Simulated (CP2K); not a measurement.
**AlBNH4SF (SMILES B[NH][Al]([F])[SH]) at IPEA1-xTB**

What is the energy change on altering one bond length of AlBNH4SF at IPEA1-xTB? 

Program for the calculation: CP2K 2026.2.

2 further runs of the same task are left out: 2 set aside as unsound or not needed.

## Step 1: The system as given

The species is AlBNH4SF (9 atoms), meant as a singlet with charge 0. As SMILES, `B[NH][Al]([F])[SH]`. The shape comes from GFN2-xTB, which is rough for such elements, and wasn't checked as a minimum. This is one conformer, not always the lowest.

Bond lengths: B1–N2 1.408 Å, N2–Al3 1.810 Å, Al3–F4 1.644 Å, Al3–S5 2.187 Å, B1–H6 1.173 Å, B1–H7 1.170 Å, N2–H8 1.015 Å, S5–H9 1.330 Å. Angles: B1–N2–Al3 128.0°, N2–Al3–F4 122.1°, N2–Al3–S5 118.9°, F4–Al3–S5 119.0°, B1–N2–H8 115.0°, Al3–N2–H8 117.0°, N2–B1–H6 119.6°, N2–B1–H7 118.3°, Al3–S5–H9 92.8°, H6–B1–H7 122.1°.

## Step 2: Energy and gradient at IPEA1-xTB

job.inp

```
&GLOBAL
 PROJECT_NAME job
 RUN_TYPE ENERGY_FORCE
 PRINT_LEVEL MEDIUM
&END GLOBAL
&FORCE_EVAL
 METHOD Quickstep
 &DFT
  &QS
   METHOD XTB
   EPS_DEFAULT 1.0E-10
   &XTB
    GFN_TYPE TBLITE
    &TBLITE
     METHOD IPEA1
    &END TBLITE
    CHECK_ATOMIC_CHARGES F
   &END XTB
  &END QS
  # isolated system
  &POISSON
   PERIODIC NONE
   POISSON_SOLVER ANALYTIC
  &END POISSON
  &SCF
   SCF_GUESS ATOMIC
   EPS_SCF 1.0E-07
   MAX_SCF 150
   ADDED_MOS 2
   &DIAGONALIZATION
    ALGORITHM STANDARD
   &END DIAGONALIZATION
   &MIXING
    METHOD DIRECT_P_MIXING
    ALPHA 0.4
   &END MIXING
  &END SCF
  # extra output
  &PRINT
   &MOMENTS
    PERIODIC F
    REFERENCE COM
    MAX_MOMENT 1
   &END MOMENTS
   &MO ON
    ENERGIES T
    OCCUPATION_NUMBERS T
    NDIGITS 6
    &EACH
     QS_SCF 0
    &END EACH
    ADD_LAST NUMERIC
   &END MO
   &HIRSHFELD OFF
   &END HIRSHFELD
  &END PRINT
 &END DFT
 # structure
 &SUBSYS
  &CELL
   ABC 17.1 13.2 16.6
   PERIODIC NONE
  &END CELL
  &COORD
   B     10.278050     6.301125     9.446965
   N      8.988730     6.619455     8.980455
   Al     8.386400     6.606885     7.273675
   F      9.365550     6.240735     6.004615
   S      6.289870     7.098115     6.889005
   H     10.509740     6.359925    10.595385
   H     11.086950     5.980895     8.664235
   H      8.326660     6.889395     9.701145
   H      6.013050     7.219105     8.184695
  &END COORD
 &END SUBSYS
 &PRINT
  &FORCES ON
  &END FORCES
 &END PRINT
&END FORCE_EVAL
```

Run with:

```sh
OMP_NUM_THREADS=1 cp2k.psmp -i job.inp > job.out 2>&1
```

The program printed:

```text
CP2K| version string:                                       CP2K version 2026.2
[...]
 GLOBAL| Method name                                                        CP2K
[...]
 GLOBAL| Run type                                                   ENERGY_FORCE
[...]
                             - Atoms:                                          9
[...]
                             - Spherical basis functions:                     41
[...]
 Number of electrons:                                                         28
[...]
  *** SCF run converged in    18 steps ***
[...]
  Fermi energy:                                                -0.30813625346162
[...]
 TB_DIPOLE| Moment [Debye]         -3.23312505       0.96614949       1.61704945
 TB_DIPOLE| Derivative [a.u.]       0.00000000       0.00000000       0.00000000
[...]
 ENERGY| Total FORCE_EVAL ( QS ) energy [hartree]            -18.340840526948956
 FORCES| Atomic forces [hartree/bohr]
 FORCES|   Atom     x               y               z               |f|
 FORCES|      1 -4.01926483E-03  7.16567109E-04 -2.18134143E-03   4.62884528E-03
 FORCES|      2  8.99842751E-03 -3.13332114E-03 -7.42056299E-03   1.20770093E-02
 FORCES|      3 -3.23927437E-02  7.14424577E-03 -1.22693791E-02   3.53676088E-02
 FORCES|      4 -2.80631441E-03  1.56913203E-03  9.18954787E-03   9.73577762E-03
 FORCES|      5  2.51686580E-02 -5.83440873E-03  1.20206009E-02   2.84955526E-02
 FORCES|      6  2.20974662E-03  7.99467975E-04  1.26291682E-02   1.28459340E-02
 FORCES|      7  9.93876797E-03 -3.49072170E-03 -7.16009454E-03   1.27370012E-02
 FORCES|      8 -7.76521907E-03  2.57780924E-03  4.03315365E-03   9.12195462E-03
 FORCES|      9  6.67941892E-04 -3.48770552E-04 -8.84109262E-03   8.87314522E-03
 FORCES| Sum     1.57209315E-16 -5.69206141E-18  1.11022302E-16
 FORCES| Total atomic force                                       1.92543813E-16
[...]
```

Run time: 0.24 s. Hardware: 1 thread of Arm Neoverse V2, shared host.

## Step 3: The distorted shape at the same level

mol.inp

```
&force_eval
 method QS
 &dft
  charge 0
  multiplicity 1
  &qs
   method XTB
   eps_default 1.0E-10
   &xtb
    gfn_type TBLITE
    &tblite
     method IPEA1
    &end tblite
    check_atomic_charges F
   &end xtb
  &end qs
  # cluster boundary conditions
  &poisson
   periodic NONE
   poisson_solver ANALYTIC
  &end poisson
  # SCF settings
  &scf
   scf_guess ATOMIC
   eps_scf 1.0E-07
   max_scf 150
   added_mos 2
   &diagonalization
    algorithm STANDARD
   &end diagonalization
   &mixing
    method DIRECT_P_MIXING
    alpha 0.4
   &end mixing
  &end scf
  &print
   &moments
    periodic F
    reference COM
    max_moment 1
   &end moments
   &mo ON
    energies T
    occupation_numbers T
    ndigits 6
    &each
     qs_scf 0
    &end each
    add_last NUMERIC
   &end mo
   &hirshfeld OFF
   &end hirshfeld
  &end print
 &end dft
 &subsys
  # box in angstrom
  &cell
   abc [angstrom] 17.2 13.3 16.6
   periodic NONE
  &end cell
  &coord
   B     10.411095     6.314828     9.446965
   N      9.121775     6.633158     8.980455
   Al     8.519445     6.620588     7.273675
   F      9.498595     6.254438     6.004615
   S      6.422915     7.111818     6.889005
   H     10.642785     6.373629    10.595385
   H     11.219995     5.994598     8.664235
   H      8.459705     6.903099     9.701145
   H      5.980005     7.305402     8.962099
  &end coord
 &end subsys
 &print
  &forces ON
  &end forces
 &end print
&end force_eval
&global
 project_name mol
 run_type ENERGY_FORCE
 print_level MEDIUM
&end global
```

Run with:

```sh
OMP_NUM_THREADS=1 cp2k.psmp mol.inp > mol.out
```

The program printed:

```text
CP2K| version string:                                       CP2K version 2026.2
[...]
 GLOBAL| Method name                                                        CP2K
[...]
 GLOBAL| Run type                                                   ENERGY_FORCE
[...]
                             - Atoms:                                          9
[...]
                             - Spherical basis functions:                     41
[...]
 Number of electrons:                                                         28
[...]
  *** SCF run converged in    18 steps ***
[...]
  Fermi energy:                                                -0.40105578042972
[...]
 TB_DIPOLE| Moment [Debye]         -4.03362190       1.14847095       1.69941650
 TB_DIPOLE| Derivative [a.u.]       0.00000000       0.00000000       0.00000000
[...]
 ENERGY| Total FORCE_EVAL ( QS ) energy [hartree]            -18.221973342699020
 FORCES| Atomic forces [hartree/bohr]
 FORCES|   Atom     x               y               z               |f|
 FORCES|      1 -5.36882501E-03  1.02583979E-03 -2.84936927E-03   6.16405179E-03
 FORCES|      2  1.04158432E-02 -3.38451248E-03 -6.85356201E-03   1.29195986E-02
 FORCES|      3 -3.41545331E-02  7.87492219E-03 -7.08327348E-03   3.57591848E-02
 FORCES|      4 -3.19842563E-03  1.63311814E-03  9.27699644E-03   9.94784722E-03
 FORCES|      5  9.36822580E-03  4.79232320E-04  6.93291920E-02   6.99609190E-02
 FORCES|      6  2.15425740E-03  7.94851856E-04  1.24404629E-02   1.26506020E-02
 FORCES|      7  9.97605153E-03 -3.51436381E-03 -7.05124914E-03   1.27119028E-02
 FORCES|      8 -7.71239772E-03  2.46512837E-03  3.17744500E-03   8.69793614E-03
 FORCES|      9  1.85198035E-02 -7.37421638E-03 -7.03866424E-02   7.31549152E-02
 FORCES| Sum     3.98986399E-16 -9.80118764E-17 -2.77555756E-17
 FORCES| Total atomic force                                       4.11784952E-16
[...]
```

Run time: 0.24 s. Hardware: 1 thread of Arm Neoverse V2, shared host.

## Step 4: Results

At IPEA1-xTB:

| quantity | value |
| --- | --- |
| first shape: total energy | -18.34084 Eh |
| first shape: dipole moment (from atomic charges alone) | 3.74 D |
| first shape: HOMO energy | -12.39 eV |
| first shape: LUMO energy | -7.49 eV |
| first shape: HOMO–LUMO gap | 4.90 eV |
| first shape: largest force on an atom | 1.819 eV/Å |
| distorted shape: total energy | -18.22197 Eh |
| distorted shape: dipole moment (from atomic charges alone) | 4.53 D |
| distorted shape: HOMO energy | -12.56 eV |
| distorted shape: LUMO energy | -10.02 eV |
| distorted shape: HOMO–LUMO gap | 2.54 eV |
| distorted shape: largest force on an atom | 3.762 eV/Å |
| energy change with the S5–H9 bond stretched from 1.330 to 2.129 Å | 3.235 eV |

In words: With the S5–H9 bond stretched from 1.330 to 2.129 Å the energy rises by 3.23 eV (312 kJ/mol). The first shape isn't relaxed at this level, so the change isn't measured from a minimum. The largest force (first shape) is 1.82 eV/Å: the shape isn't a stationary point for this species at this level. The dipole (first shape) comes from point charges on the atoms alone, without atomic dipoles, so it is partial. The dipole (distorted shape) comes from point charges on the atoms alone, without atomic dipoles, so it is partial.
